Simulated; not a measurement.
# ScRu3: from a guess to a relaxed structure, part 2 of 2

Where does this trial cell of ScRu3 go when cell and atoms are let free?

DFT PBE, scalar-relativistic, plane waves, PAW. Earlier steps stand in the parts before.

**5. Full relaxation**

The end of the coarse run is made exact in the group found at a tolerance of 0.06 Å and reduced to its primitive cell.

input.yaml reads:

```yaml
crystal:
  lattice:
    - [4.6436625186, 0.0, 0.0]
    - [0.0, 4.6436625186, 0.0]
    - [0.0, 0.0, 4.6436625186]
  atoms:
    - { symbol: Sc, position: [0.5, 0.5, 0.5] }
    - { symbol: Ru, position: [0.0, 0.5, 0.5], spin: 1.55 }
    - { symbol: Ru, position: [0.5, 0.0, 0.5], spin: 1.55 }
    - { symbol: Ru, position: [0.5, 0.5, 0.0], spin: 1.55 }
basis:
  ecutwfc: 420
kpoints:
  mp_grid: { grid: [10, 10, 10] }
hamiltonian:
  xc: pbe
scf:
  occupations: { method: gaussian, width: 0.1 }
output:
  forces: true
  stress: true
  eigenvalues: true
  populations: true
magnetization:
  spin_polarized: true
relax:
  adjacent_minimum: "off"
  f_tol: 0.01
  max_steps: 80
  cell: { stress_tol: 0.05 }
```

On the command line:

```bash
$ dft run input.yaml --threads 1 --pin off --max-ram 2560MiB --backend cpu --events-out ev --progress --plain --runs-dir out
```

Standard output:

```text
Warning: RAYON_NUM_THREADS=1 ignored (pool sized by the plan → 1); use --threads N
Engine: dft, aarch64-unknown-linux-gnu
Pseudopotentials: kind: paw
Pseudopotential: Sc, paw, valence charge 11, recommended cutoff 420 eV (normal), Sc.paw
Pseudopotential: Ru, paw, valence charge 16, recommended cutoff 420 eV (normal), Ru.paw
Functional definition: PBE
  parameter kappa = 0.804
  parameter beta = 0.06672455060314922
  exchange = pbe_x(kappa = kappa, mu = beta*pi^2/3)
  correlation = pbe_c(beta = beta)
Crystal: 4 atoms, lattice volume = 100.134 Å³
Basis set: ecut = 420 eV, 1935 PW (Γ), exchange–correlation on 64×64×64 points (8 copies of the dense FFT grid, shifted against one another)
Bands: 39, of which v1, the nominal top of the filled ones, is band 30 counted from 1 (29 counted from 0)
Symmetry: 48 space group operations
Space group: Pm-3m (ITA 221), of the structure as read, at distance tolerance 4.6e-5 Å
Magnetic group: BNS 221.92 (UNI 1594), of the structure as read, at distance tolerance 4.6e-5 Å
k-points: 56 of 1000
Non-local potential: Sc, projectors of the file, l = 0: 3, l = 1: 2, l = 2: 3, l = 3: 1
Non-local potential: Ru, projectors of the file, l = 0: 3, l = 1: 2, l = 2: 2, l = 3: 1
PAW form: soft (Blöchl's): semilocal exchange-correlation on the pseudo side does not see the compensation charge
PAW one-centre angular grid: Sc, 590 points (default); XC on 64 Gauss nodes
PAW one-centre angular grid: Ru, 590 points (default); XC on 64 Gauss nodes
Initial density: superposition of atomic densities (chi_scale 0.1, normalization cell, long waves kept (reshape's long-wave potential 0.00 eV rms))
Starting moments: Σ|m| = 4.65 μB on 3 of 4 sites
Initial wavefunctions: pseudopotential atomic-orbital guess
Functional: x = pbe(κ = 0.804, μ = 0.2195149727645171), c = pbe(β = 0.06672455060314922)
SCF iter   1: F=—  HF=-19769.422664 eV  |F-HF|=—  |Δ(HF+E_count)|=         —  Δρ=8.78e-2 (↑7.69e-2 ↓8.78e-2)  dr2=4.88e1  dr2_m=5.30e-1  M=3.861 μB ∫|m|=4.299 μB  β_m=0.30  ethr=3.10e-3  ⟨swp⟩=5.0  Hψ=15108  notcnv=0
Mixer restart at iter 1: flushing history
preconditioner: auto → Kerker (q_TF=auto, 2.498 Å⁻¹)  [metal: Δε(μ)=0.001 eV  Ē_g=4.029 eV  σ=0.100 eV  W_gap=0.01  n_scr=26 (ndim 8)  ℏωp=19.3 eV  f_vac=0.089  D(μ)=6.84/eV (n_scr^D=80)]
spin=Collinear: Kerker preconditioning applied to the charge; magnetization (m = ρ↑ − ρ↓) channel mixes plain (no charge-response kernel on spin).
SCF iter   2: F=—  HF=-19763.096094 eV  |F-HF|=—  |Δ(HF+E_count)|=    6.33e0  Δρ=3.78e-2 (↑2.65e-2 ↓3.78e-2)  dr2=7.20e0  dr2_m=2.09e-1  M=3.887 μB ∫|m|=4.225 μB  β_m=0.37  ethr=3.10e-3  ⟨swp⟩=2.8  Hψ=9269  notcnv=0  defer=355
SCF iter   3: F=—  HF=-19761.833842 eV  |F-HF|=—  |Δ(HF+E_count)|=    1.26e0  Δρ=1.84e-2 (↑1.15e-2 ↓1.84e-2)  dr2=1.16e0  dr2_m=5.94e-2  M=3.914 μB ∫|m|=4.217 μB  β_m=0.61  ethr=3.10e-3  ⟨swp⟩=2.2  Hψ=7446  notcnv=0  defer=356
SCF iter   4: F=—  HF=-19761.975991 eV  |F-HF|=—  |Δ(HF+E_count)|=   1.42e-1  Δρ=6.27e-3 (↑5.67e-3 ↓6.27e-3)  dr2=2.12e-1  dr2_m=6.52e-4  M=3.860 μB ∫|m|=4.190 μB  β_m=0.68  ethr=1.97e-3  ⟨swp⟩=2.7  Hψ=6824  notcnv=0  defer=375
SCF iter   5: F=—  HF=-19761.978322 eV  |F-HF|=—  |Δ(HF+E_count)|=         —  Δρ=2.61e-3 (↑2.56e-3 ↓2.61e-3)  dr2=4.37e-2  dr2_m=3.86e-4  M=3.842 μB ∫|m|=4.198 μB  β_m=0.68  ethr=3.59e-4  ⟨swp⟩=2.7  Hψ=8114  notcnv=0  defer=344
Mixer restart at iter 5: flushing history
SCF iter   6: F=—  HF=-19761.970938 eV  |F-HF|=—  |Δ(HF+E_count)|=   7.38e-3  Δρ=1.49e-3 (↑1.49e-3 ↓1.48e-3)  dr2=2.09e-2  dr2_m=1.03e-4  M=3.826 μB ∫|m|=4.191 μB  β_m=0.84  ethr=7.41e-5  ⟨swp⟩=1.9  Hψ=5654  notcnv=0  defer=344
SCF iter   7: F=—  HF=-19761.969710 eV  |F-HF|=—  |Δ(HF+E_count)|=   1.23e-3  Δρ=8.08e-4 (↑7.26e-4 ↓8.08e-4)  dr2=6.57e-3  dr2_m=2.86e-5  M=3.813 μB ∫|m|=4.180 μB  β_m=0.92  ethr=3.54e-5  ⟨swp⟩=1.1  Hψ=4382  notcnv=0  defer=344
SCF iter   8: F=—  HF=-19761.970188 eV  |F-HF|=—  |Δ(HF+E_count)|=   4.78e-4  Δρ=5.61e-4 (↑5.61e-4 ↓3.59e-4)  dr2=1.03e-3  dr2_m=8.13e-5  M=3.782 μB ∫|m|=4.150 μB  β_m=0.96  ethr=1.11e-5  ⟨swp⟩=2.3  Hψ=5995  notcnv=0  defer=344
SCF iter   9: F=—  HF=-19761.971096 eV  |F-HF|=—  |Δ(HF+E_count)|=   9.08e-4  Δρ=2.70e-4 (↑1.44e-4 ↓2.70e-4)  dr2=1.91e-4  dr2_m=1.31e-5  M=3.764 μB ∫|m|=4.128 μB  β_m=0.98  ethr=1.74e-6  ⟨swp⟩=2.1  Hψ=5991  notcnv=0  defer=344
SCF iter  10: F=—  HF=-19761.971361 eV  |F-HF|=—  |Δ(HF+E_count)|=   2.65e-4  Δρ=1.42e-4 (↑1.42e-4 ↓9.59e-5)  dr2=2.35e-5  dr2_m=8.97e-6  M=3.752 μB ∫|m|=4.114 μB  β_m=0.99  ethr=3.23e-7  ⟨swp⟩=2.4  Hψ=7122  notcnv=0  defer=344
SCF iter  11: F=—  HF=-19761.971737 eV  |F-HF|=—  |Δ(HF+E_count)|=   3.76e-4  Δρ=3.95e-5 (↑3.95e-5 ↓3.15e-5)  dr2=5.23e-6  dr2_m=2.51e-7  M=3.746 μB ∫|m|=4.106 μB  β_m=0.99  ethr=3.98e-8  ⟨swp⟩=2.7  Hψ=7209  notcnv=0  defer=344
SCF iter  12: F=—  HF=-19761.971740 eV  |F-HF|=—  |Δ(HF+E_count)|=   3.27e-6  Δρ=7.33e-6 (↑6.67e-6 ↓7.33e-6)  dr2=1.10e-7  dr2_m=1.24e-8  M=3.745 μB ∫|m|=4.105 μB  β_m=1.00  ethr=8.86e-9  ⟨swp⟩=2.1  Hψ=6079  notcnv=0  defer=344
SCF iter  13: F=—  HF=-19761.971740 eV  |F-HF|=—  |Δ(HF+E_count)|=   2.85e-7  Δρ=2.20e-6 (↑1.65e-6 ↓2.20e-6)  dr2=1.39e-8  dr2_m=5.80e-10  M=3.745 μB ∫|m|=4.105 μB  β_m=1.00  ethr=1.86e-10  ⟨swp⟩=2.4  Hψ=6420  notcnv=0  defer=344
SCF iter  14: F=-19761.971740 eV  HF=-19761.971740 eV  |F-HF|=3.24e-10  |Δ(HF+E_count)|=   1.81e-8  Δρ=8.54e-7 (↑6.92e-7 ↓8.54e-7)  dr2=1.28e-9  dr2_m=3.47e-11  M=3.745 μB ∫|m|=4.105 μB  ethr=2.35e-11  ⟨swp⟩=8.6  Hψ=17392  notcnv=0
SCF 1 converged in 14 iterations: F = -19761.971740 eV  dr2 = 1.28e-9
relax step   1: F+E_penalty+E_count = -19761.97174036 eV  Δ(F+E_penalty+E_count) = +0.000e0 eV  max|allowed force component| = 5.062e-29 eV/Å  Δτ_max = 0.0000 Å  P = +1.805 GPa  Ω = 100.134 Å³  (14 SCF iters, dr2 threshold 1.00e-7 eV, accepted)
[... 19 lines left out ...]
relax step   2: F+E_penalty+E_count = -19761.98905289 eV  Δ(F+E_penalty+E_count) = -1.731e-2 eV  max|allowed force component| = 1.348e-29 eV/Å  Δτ_max = 0.0000 Å  P = +0.857 GPa  Ω = 102.327 Å³  energy of the carried Pulay correction = -5.075e-4 eV  (9 SCF iters, dr2 threshold 4.00e-7 eV, accepted)
[... 15 lines left out ...]
relax step   3: F+E_penalty+E_count = -19761.99562610 eV  Δ(F+E_penalty+E_count) = -6.573e-3 eV  max|allowed force component| = 1.515e-28 eV/Å  Δτ_max = 0.0000 Å  P = +0.272 GPa  Ω = 104.393 Å³  energy of the carried Pulay correction = -9.758e-4 eV  (9 SCF iters, dr2 threshold 4.00e-7 eV, accepted)
[... 15 lines left out ...]
relax step   4: F+E_penalty+E_count = -19761.99606556 eV  Δ(F+E_penalty+E_count) = -4.395e-4 eV  max|allowed force component| = 4.102e-29 eV/Å  Δτ_max = 0.0000 Å  P = -0.115 GPa  Ω = 105.775 Å³  energy of the carried Pulay correction = -1.284e-3 eV  (9 SCF iters, dr2 threshold 1.85e-7 eV, accepted)
[... 12 lines left out ...]
relax step   5: F+E_penalty+E_count = -19761.99628806 eV  Δ(F+E_penalty+E_count) = -2.225e-4 eV  max|allowed force component| = 2.505e-29 eV/Å  Δτ_max = 0.0000 Å  P = +0.011 GPa  Ω = 105.362 Å³  energy of the carried Pulay correction = -1.192e-3 eV  (8 SCF iters, dr2 threshold 3.28e-8 eV, accepted)
[... 12 lines left out ...]
relax step   6: F+E_penalty+E_count = -19761.99735371 eV  Δ(F+E_penalty+E_count) = -1.066e-3 eV  max|allowed force component| = 1.236e-29 eV/Å  Δτ_max = 0.0000 Å  P = +0.005 GPa  Ω = 105.362 Å³  stress off target by 4.77e-3 GPa  SCF on the basis re-selected at this cell (its energy is not comparable with the rows above)  (8 SCF iters)
basis re-selected at this cell: Δ(F+E_penalty+E_count) = -1.066e-3 eV, ΔP = -0.007 GPa vs the last step (what re-selecting the basis moved, of the pressure what is left beyond the Pulay correction that the steps carried, after the strain that the cell walked since its last selection, with what the two solves' SCF thresholds leave and, on support functions, any second-order correction that the steps lacked; it is no measure of the basis error at this ecutwfc). This SCF's stress stands 4.77e-3 GPa from its target on what of the cell is left free (relax.cell.stress_tol is 5.00e-2 GPa) and its largest allowed force component is 1.24e-29 eV/Å (relax.f_tol is 1.00e-2 eV/Å): within both
SCF converged after 8 iterations
Magnetization: 4.7911 μB (31.8956 up, 27.1044 down)
Absolute magnetization: 5.2399 μB (∫|ρ↑−ρ↓|, with the PAW one-centre terms)
Spin contamination: 0.0870 ħ² per cell (⟨S²⟩ above its minimum at these occupations)
Per-site moments (μB) at R_I (Å): [(-0.13628679812748562, 0.9741420247183695), (1.3847380473678168, 0.9741420247183695), (1.384738047367817, 0.9741420247183695), (1.384738047367818, 0.9741420247183695)]
Free energy (F): -19761.997354 eV
Harris-Foulkes:  -19761.997354 eV  (|F-HF|=5.09e-11)
Internal energy: -19761.961897 eV  (E = F + TS)
E sigma→0 (E₀):  -19761.979625 eV
Entropy (-TS):   -0.035457 eV (-8.864 meV/atom)
Fermi energy:    8.715034 eV
--- Per-component energies (eV) ---
  E_band       = -959.686998
  E_kinetic    = 1814.807393
  E_local      = -8386.965515  (includes V_loc(G=0)·N_el)
  E_nonlocal   = 1135.007449
  E_hartree    = 3055.319898
  E_xc         = -668.277937
  E_vxc        = -835.956244  (∫ρ·V_xc dr)
  E_paw        = -11348.448208  (= ΣΔE_a)
  E_vpaw       = -797.219324  (= ΣTr[D̂ρ^β])
  E_aug_tail   = -0.000486  (compensation charges beyond the density's cutoff)
  E_ewald      = -5363.404490
  E_smearing   = -0.035457  (= −TS)
  E_closure    = -0.000000  (closes the sum)
  Σ components = -19761.997354   (vs F -19761.997354, Δ=0.00e0)
--- Forces (eV/Å), atoms counted from 1 ---
  atom   1  Sc     0.00000000     0.00000000     0.00000000
  atom   2  Ru     0.00000000     0.00000000    -0.00000000
  atom   3  Ru    -0.00000000     0.00000000    -0.00000000
  atom   4  Ru    -0.00000000    -0.00000000     0.00000000
  max |Σ_I F_I| component: 9.47e-30 eV/Å
--- Stress (GPa, compression-positive) ---
        0.004767      -0.000000      -0.000000
       -0.000000       0.004767      -0.000000
       -0.000000      -0.000000       0.004767
  P = ⅓ Tr σ = 0.0048 GPa (0.048 kbar)
--- Band table (eV; the first three rows and the last of 112) ---
  k-point 0 ↑: bands = ["-63.5625", "-63.5515", "-63.5515", "-38.5612", "-33.7264", "-33.7264", "-33.7264", "-33.7057", "-33.7057", "-33.7057", "-33.5417", "-33.5417", "-33.5417", "-17.3121", "-17.3121", "-17.3121", "4.7486", "5.1833", "5.1833", "5.1833", "6.0528", "6.0528", "6.4778", "6.7655", "6.7655", "7.6463", "7.6463", "7.6463", "8.7526", "8.7526", "8.7526", "8.7878", "11.9162", "11.9162", "11.9162", "12.2860", "12.2860", "14.7421", "14.7421"]
[... 3 lines left out ...]
--- Relaxed structure (5 steps of the walk, 5 accepted, 1 SCFs on fresh bases) ---
  F+E_penalty+E_count = -19761.99735371 eV   max|allowed force component| = 1.236e-29 eV/Å   (the final SCF, on the basis selected at the relaxed cell)
  cell:  # Å, volume = 105.3622 Å³
    - [4.723112847119367, 2.0543252740130515e-33, 7.0617431294198645e-34]
    - [2.5679065925163142e-33, 4.723112847119367, -6.419766481290786e-35]
    - [3.209883240645393e-34, -6.419766481290786e-35, 4.723112847119367]
  atoms:
    - { symbol: Sc, position: [0.5, 0.5, 0.5] }
    - { symbol: Ru, position: [4.261295687888391e-46, 0.5, 0.5] }
    - { symbol: Ru, position: [0.5, 1.6032167601106408e-38, 0.5] }
    - { symbol: Ru, position: [0.5, 0.5, -6.750386387097596e-39] }
--- Löwdin populations: 4 sites ---
  site symbol       q [e]    m [muB]
     0     Sc     10.8091    -0.2487
     1     Ru     16.0052     1.6921
     2     Ru     16.0052     1.6921
     3     Ru     16.0052     1.6921
  spilling = 0.002971 (of n_electrons = 59.000000)
```

Wall time 2.9 min (1 thread of Arm Neoverse V1, shared host); peak memory 0.61 GiB.

Relaxation path:

```
step  energy from step 1 (eV/cell)  largest force component (eV/Å)  pressure (GPa)  volume (Å³)
   1                        0.0000                          0.0000            1.80       100.13
   2                       -0.0173                          0.0000            0.86       102.33
   3                       -0.0239                          0.0000            0.27       104.39
   4                       -0.0243                          0.0000           -0.11       105.78
   5                       -0.0245                          0.0000            0.01       105.36
   6                       -0.0256                          0.0000            0.00       105.36
```

Step 1 is the start. Step 6 repeats the geometry before it on a plane-wave basis chosen anew for that cell, so its energy need not be comparable with the rows above.

|  | before | after | change |
| --- | --- | --- | --- |
| a (Å) | 4.644 | 4.723 | +1.7 % |
| b (Å) | 4.644 | 4.723 | +1.7 % |
| c (Å) | 4.644 | 4.723 | +1.7 % |
| volume (Å³/atom) | 25.03 | 26.34 | +5.2 % |
| shortest distance (Å) | 2.322 | 2.362 | +1.7 % |
| space group (0.01 Å) | Pm-3m | Pm-3m | same |

Forces and stress were held to the start's 48 operations: a distortion of lower symmetry was not tested.

Per atom:

```tsv
atom	moment in the atom's sphere (μB)	Löwdin electrons
Sc1	-0.14	10.81
Ru2	1.38	16.01
Ru3	1.38	16.01
Ru4	1.38	16.01
```

The Löwdin counts miss 0.18 of the 59 electrons, which the atomic orbitals do not span, so they are no charges.

**6. What came out**

This closing draws on all 2 parts. Changes of volume or cell count from the first structure of part 1.

| quantity | value |
| --- | --- |
| symmetry at the end (tolerance 0.05 Å) | space group Pm-3m (No. 221) |
| conventional cell | a = 4.723 Å, b = 4.723 Å, c = 4.723 Å, α = 90.00°, β = 90.00°, γ = 90.00° |
| volume | 26.34 Å³/atom |
| energy over the elements | +2.48 eV/atom |
| gap on the mesh | none (metal) |
| total moment | 4.79 μB/cell |

What this shows: The space group Pm-3m (No. 221) is kept, and the volume per atom grows by 58.5 % from the first guess. The formation energy is positive, so the separate elements lie lower. No finished test with a distortion of lower symmetry is shown, so the end may be a saddle point. Other magnetic orders were not searched.
